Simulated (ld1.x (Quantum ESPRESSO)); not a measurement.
**Curium: generating and testing a PAW potential**

Do these settings give a usable potential? It is generated, then checked for transferability, scattering, ghosts and hardness.

The numbers are computed with ld1.x (Quantum ESPRESSO) 7.5 (PBE, scalar-relativistic, spin-unpolarised reference atom).

### Step 1. The design

Typed settings, in words:

```json
{
 "element": "curium (Cm, Z = 96)",
 "type": "PAW",
 "frozen core": "[Xe] 4f14 5d10",
 "valence charge": "18",
 "reference configuration": "5f7 6s2 6p6 6d1 7s2 7p0",
 "partial waves": "6s (bound): rcut 1.70, rcutus 1.90 bohr; 7s (bound): rcut 1.70, rcutus 1.90 bohr; 6p (bound): rcut 3.30, rcutus 3.60 bohr; 7p (bound, empty): rcut 3.30, rcutus 3.60 bohr; 6d (bound): rcut 2.00, rcutus 2.40 bohr; 6d channel at 2.55 Ry: rcut 2.00, rcutus 2.40 bohr; 5f (bound): rcut 1.20, rcutus 1.35 bohr; 5f channel at 0.05 Ry: rcut 1.20, rcutus 1.35 bohr",
 "local potential": "all-electron potential smoothed inside 1.80 bohr (lloc = -1)",
 "core correction": "Bessel-smoothed model core inside 0.75 bohr",
 "augmentation charge": "BESSEL, radius 1.05 bohr"
}
```

An earlier all-electron run gives the scale for the radii.

All-electron outer shells of the reference configuration (PBE, scalar-relativistic, ld1.x):

```
shell  level (eV)  outermost node (bohr)  outermost maximum (bohr)
   5p     -247.49                   0.38                      0.65
   5d     -121.04                   0.40                      0.73
   6s      -56.05                   0.72                      1.23
   6p      -25.95                   0.82                      1.49
   5f       -6.80                   0.40                      0.91
   7s       -4.53                   1.60                      3.23
   6d       -2.01                   0.98                      2.25
   7p       -1.11                   2.06                      4.82
```

### Step 2. Generation

The input, Cm.in:

```
 &input
   title='Cm', zed=96., rel=1, dft='PBE', iswitch=3,
   config='[Rn] 5f7 6d1 7s2 7p0',
   nld=4, rlderiv=3.90, eminld=-6.0, emaxld=5.0, deld=0.02
 /
 &inputp
   pseudotype=3, lpaw=.true., tm=.true., lloc=-1, rcloc=1.80,
   nlcc=.true., new_core_ps=.true., rcore=0.75,
   which_augfun='BESSEL', rmatch_augfun=1.05,
   file_pseudopw='Cm.UPF', file_wfcaegen='ae.wfc', file_wfcncgen='nc.wfc', file_beta='beta', file_chi='chi', file_wfcusgen='us.wfc'
 /
8
6S  1  0   2.00   0.00  1.70  1.90  0.0
7S  2  0   2.00   0.00  1.70  1.90  0.0
6P  2  1   6.00   0.00  3.30  3.60  0.0
7P  3  1   0.00   0.00  3.30  3.60  0.0
6D  3  2   1.00   0.00  2.00  2.40  0.0
6D  3  2   0.00   2.55  2.00  2.40  0.0
5F  4  3   7.00   0.00  1.20  1.35  0.0
5F  4  3   0.00   0.05  1.20  1.35  0.0
 &test
   configts(1)='5f7 6s2 6p6 6d1 7s2 7p0'
 /
```

Run with:

```sh
$ ld1.x < Cm.in > Cm.out
```

Output in Cm.out (without the banner and most projector matrices):

```text
     Program LD1 v.7.5
     --------------------------- All-electron run ----------------------------

     Cm
     scalar relativistic calculation

     atomic number is 96.00
     dft =PBE   lsd =0 sic =0 latt =0  beta=0.20 tr2=1.0E-14
     Exchange-correlation= PBE
                           (   1   4   3   4   0   0   0)
     mesh =1295 r(mesh) = 100.54967 a.u. xmin = -7.00 dx = 0.01250
     1 Ry =  13.60569312 eV, c = 137.03599908

     n l     nl                  e(Ry)          e(Ha)          e(eV)
     1 0     1S 1( 2.00)     -9480.2851     -4740.1425   -128985.8495
     2 0     2S 1( 2.00)     -1802.1916      -901.0958    -24520.0662
     2 1     2P 1( 6.00)     -1471.7735      -735.8868    -20024.4991
     3 0     3S 1( 2.00)      -461.4382      -230.7191     -6278.1860
     3 1     3P 1( 6.00)      -370.7350      -185.3675     -5044.1065
     4 0     4S 1( 2.00)      -120.7101       -60.3550     -1642.3446
     4 1     4P 1( 6.00)       -91.1636       -45.5818     -1240.3438
     3 2     3D 1(10.00)      -297.6655      -148.8328     -4049.9459
     5 0     5S 1( 2.00)       -27.5122       -13.7561      -374.3226
     5 1     5P 1( 6.00)       -18.1903        -9.0951      -247.4914
     4 2     4D 1(10.00)       -63.3729       -31.6865      -862.2323
     6 0     6S 1( 2.00)        -4.1198        -2.0599       -56.0523
     5 2     5D 1(10.00)        -8.8965        -4.4482      -121.0430
     4 3     4F 1(14.00)       -34.5674       -17.2837      -470.3137
     6 1     6P 1( 6.00)        -1.9073        -0.9536       -25.9496
     5 3     5F 1( 7.00)        -0.4998        -0.2499        -6.7995
     6 2     6D 1( 1.00)        -0.1475        -0.0737        -2.0065
     7 0     7S 1( 2.00)        -0.3327        -0.1663        -4.5265
     7 1     7P 1( 0.00)        -0.0818        -0.0409        -1.1125

     final scf error:  4.9E-15 reached in  34 iterations

     Etot =  -62451.317556 Ry,  -31225.658778 Ha, -849693.461798 eV

     Ekin =   75031.873197 Ry,   37515.936599 Ha, 1020860.641167 eV
     Encl = -159527.234796 Ry,  -79763.617398 Ha,-2170478.601395 eV
     Eh   =   23064.046772 Ry,   11532.023386 Ha,  313802.342558 eV
     Exc  =   -1020.002730 Ry,    -510.001365 Ha,  -13877.844128 eV

     normalization and overlap integrals

     s(1S/1S) =  1.000000  <r> =   0.0128  <r2> =    0.0002  r(max) =   0.0075
     s(2S/2S) =  1.000000  <r> =   0.0536  <r2> =    0.0034  r(max) =   0.0450
     s(2P/2P) =  1.000000  <r> =   0.0506  <r2> =    0.0031  r(max) =   0.0392
     s(3S/3S) =  1.000000  <r> =   0.1385  <r2> =    0.0220  r(max) =   0.1285
     s(3P/3P) =  1.000000  <r> =   0.1439  <r2> =    0.0240  r(max) =   0.1318
     s(4S/4S) =  1.000000  <r> =   0.2986  <r2> =    0.1006  r(max) =   0.2860
     s(4P/4P) =  1.000000  <r> =   0.3237  <r2> =    0.1189  r(max) =   0.3082
     s(3D/3D) =  1.000000  <r> =   0.1312  <r2> =    0.0201  r(max) =   0.1079
     s(5S/5S) =  1.000000  <r> =   0.6128  <r2> =    0.4196  r(max) =   0.5831
     s(5P/5P) =  1.000000  <r> =   0.6923  <r2> =    0.5377  r(max) =   0.6526
     s(4D/4D) =  1.000000  <r> =   0.3351  <r2> =    0.1291  r(max) =   0.3082
     s(6S/6S) =  1.000000  <r> =   1.3433  <r2> =    2.0162  r(max) =   1.2345
     s(5D/5D) =  1.000000  <r> =   0.8043  <r2> =    0.7343  r(max) =   0.7303
     s(4F/4F) =  1.000000  <r> =   0.3275  <r2> =    0.1250  r(max) =   0.2653
     s(6P/6P) =  1.000000  <r> =   1.6819  <r2> =    3.1899  r(max) =   1.4891
     s(5F/5F) =  1.000000  <r> =   1.2305  <r2> =    1.8751  r(max) =   0.9145
     s(6D/6D) =  1.000000  <r> =   3.2064  <r2> =   12.6184  r(max) =   2.2494
     s(7S/7S) =  1.000000  <r> =   3.8264  <r2> =   16.6147  r(max) =   3.2322
     s(7P/7P) =  1.000000  <r> =   5.9891  <r2> =   41.5126  r(max) =   4.8218

     ------------------------ End of All-electron run ------------------------

     --------------------- Generating PAW atomic setup --------------------

      Generating local potential from pseudized AE potential:
      Matching radius rcloc =   1.8000

      Local pseudo, rcloc= 1.796 Estimated cut-off energy=     7.83 Ry

      Computing core charge for nlcc:

       r > 0.76 : true rho core
      Core charge pseudized with two Bessel functions
      Integrated core pseudo-charge :  28.86
      Wfc-us  6S rcutus= 1.888  Estimated cut-off energy=    15.09 Ry
      Wfc-us  7S rcutus= 1.888  Estimated cut-off energy=    28.68 Ry
      Wfc-us  6P rcutus= 3.617  Estimated cut-off energy=     6.93 Ry
      Wfc-us  7P rcutus= 3.617  Estimated cut-off energy=     5.33 Ry
      Wfc-us  6D rcutus= 2.425  Estimated cut-off energy=    19.00 Ry
      Wfc-us  6D rcutus= 2.425  Estimated cut-off energy=    31.05 Ry
      Wfc-us  5F rcutus= 1.364  Estimated cut-off energy=    84.51 Ry
      Wfc-us  5F rcutus= 1.364  Estimated cut-off energy=    86.91 Ry

     Required augmentation: BESSEL   radius:    1.050000
     Suggested rho cutoff for augmentation: 136.94 Ry

     Estimated PAW energy =-1181.139266 Ryd

     The PAW screened D coefficients
    15.09774     4.90421     0.00000     0.00000     0.00000     0.00000
     0.00000     0.00000
     4.90421     1.62800     0.00000     0.00000     0.00000     0.00000
     0.00000     0.00000
     0.00000     0.00000    -1.17083    -0.22444     0.00000     0.00000
     0.00000     0.00000
     0.00000     0.00000    -0.22444     0.06423     0.00000     0.00000
     0.00000     0.00000
     0.00000     0.00000     0.00000     0.00000     0.38679     0.56328
     0.00000     0.00000
     0.00000     0.00000     0.00000     0.00000     0.56328     0.80340
     0.00000     0.00000
     0.00000     0.00000     0.00000     0.00000     0.00000     0.00000
    -3.49006    -2.13111
     0.00000     0.00000     0.00000     0.00000     0.00000     0.00000
    -2.13111    -1.29987

     The PAW descreened D coefficients (US)
    -2.91618    -0.96362     0.00000     0.00000     0.00000     0.00000
     0.00000     0.00000
    -0.96362    -0.33031     0.00000     0.00000     0.00000     0.00000
     0.00000     0.00000
     0.00000     0.00000    17.73651     4.07988     0.00000     0.00000
     0.00000     0.00000
     0.00000     0.00000     4.07988     0.23206     0.00000     0.00000
     0.00000     0.00000
     0.00000     0.00000     0.00000     0.00000    -0.31787    -0.61516
     0.00000     0.00000
     0.00000     0.00000     0.00000     0.00000    -0.61516    -1.24227
     0.00000     0.00000
     0.00000     0.00000     0.00000     0.00000     0.00000     0.00000
     2.15783     1.41939
     0.00000     0.00000     0.00000     0.00000     0.00000     0.00000
     1.41939     0.94218

     ------------------- End of pseudopotential generation -------------------

     [... the all-electron block is printed once more ...]


     Computing logarithmic derivative in   3.92325

       Warning: n=3, l=1 expected 1 nodes, found 0
       Setting wfc to zero for this iteration
       (This warning will only be printed once per wavefunction)

     Computing logarithmic derivative in   3.92325
     Computing the partial wave expansion
     R is outside the sphere for l=    0 j= 0.00
     R is outside the sphere for l=    0 j= 0.00
     R is outside the sphere for l=    1 j= 0.00
     R is outside the sphere for l=    1 j= 0.00
     R is outside the sphere for l=    2 j= 0.00
     R is outside the sphere for l=    2 j= 0.00
     R is outside the sphere for l=    3 j= 0.00
     R is outside the sphere for l=    3 j= 0.00

     ---------------------- Testing the pseudopotential ----------------------

     Cm
     scalar relativistic calculation

     atomic number is 96.00   valence charge is 18.00
     dft = SLA  PW   PBX  PBC   lsd =0 sic =0 latt =0  beta=0.20 tr2=1.0E-14
     mesh =1295 r(mesh) = 100.54967 xmin = -7.00 dx = 0.01250

     n l     nl             e AE (Ry)        e PS (Ry)    De AE-PS (Ry)
     4 3     5F   1( 7.00)       -0.49976       -0.49971       -0.00005
     1 0     6S   1( 2.00)       -4.11977       -4.11979        0.00002
     2 1     6P   1( 6.00)       -1.90726       -1.90719       -0.00007
     3 2     6D   1( 1.00)       -0.14747       -0.14747       -0.00001
     2 0     7S   1( 2.00)       -0.33269       -0.33268       -0.00001
     3 1     7P   1( 0.00)       -0.08176       -0.05244       -0.02932  !

     eps = 7.3E-15  iter =  7

     Etot =  -62451.317556 Ry,  -31225.658778 Ha, -849693.461798 eV
     Etotps = -1181.139254 Ry,    -590.569627 Ha,  -16070.218228 eV

     Ekin =     391.787460 Ry,     195.893730 Ha,    5330.539956 eV
     Encl =    -726.555764 Ry,    -363.277882 Ha,   -9885.294764 eV
     Ehrt =     173.632117 Ry,      86.816058 Ha,    2362.385300 eV
     Ecxc =   -1020.003067 Ry,    -510.001534 Ha,  -13877.848720 eV
     (Ecc =     -93.228926 Ry,     -46.614463 Ha,   -1268.444162 eV)

     ---------------------- End of pseudopotential test ----------------------
```

It took 3.9 s on 1 thread of Neoverse-V1, shared host. (Generation and the later configuration tests together.)

All-electron and pseudo partial waves u(r) = r·R(r), from the program's wave files:

```csv
r (bohr),7s AE,7s PS
0.180,-0.0689,-0.1686
0.360,0.0533,-0.3106
0.540,0.1636,-0.4054
0.720,-0.0302,-0.4422
0.900,-0.2154,-0.4211
1.080,-0.2758,-0.3510
1.260,-0.2286,-0.2457
1.440,-0.1197,-0.1197
1.620,0.0127,0.0139
1.800,0.1443,0.1444
1.980,0.2622,0.2622
2.160,0.3607,0.3607
2.340,0.4388,0.4388
2.520,0.4976,0.4976
2.700,0.5391,0.5391
2.880,0.5661,0.5661
3.060,0.5807,0.5807
3.240,0.5853,0.5853
3.420,0.5817,0.5817
3.600,0.5715,0.5715
3.780,0.5562,0.5562
3.960,0.5369,0.5369
4.140,0.5147,0.5147
4.320,0.4904,0.4904
4.500,0.4647,0.4647
4.680,0.4384,0.4384
```

[end of part 1 of 2]
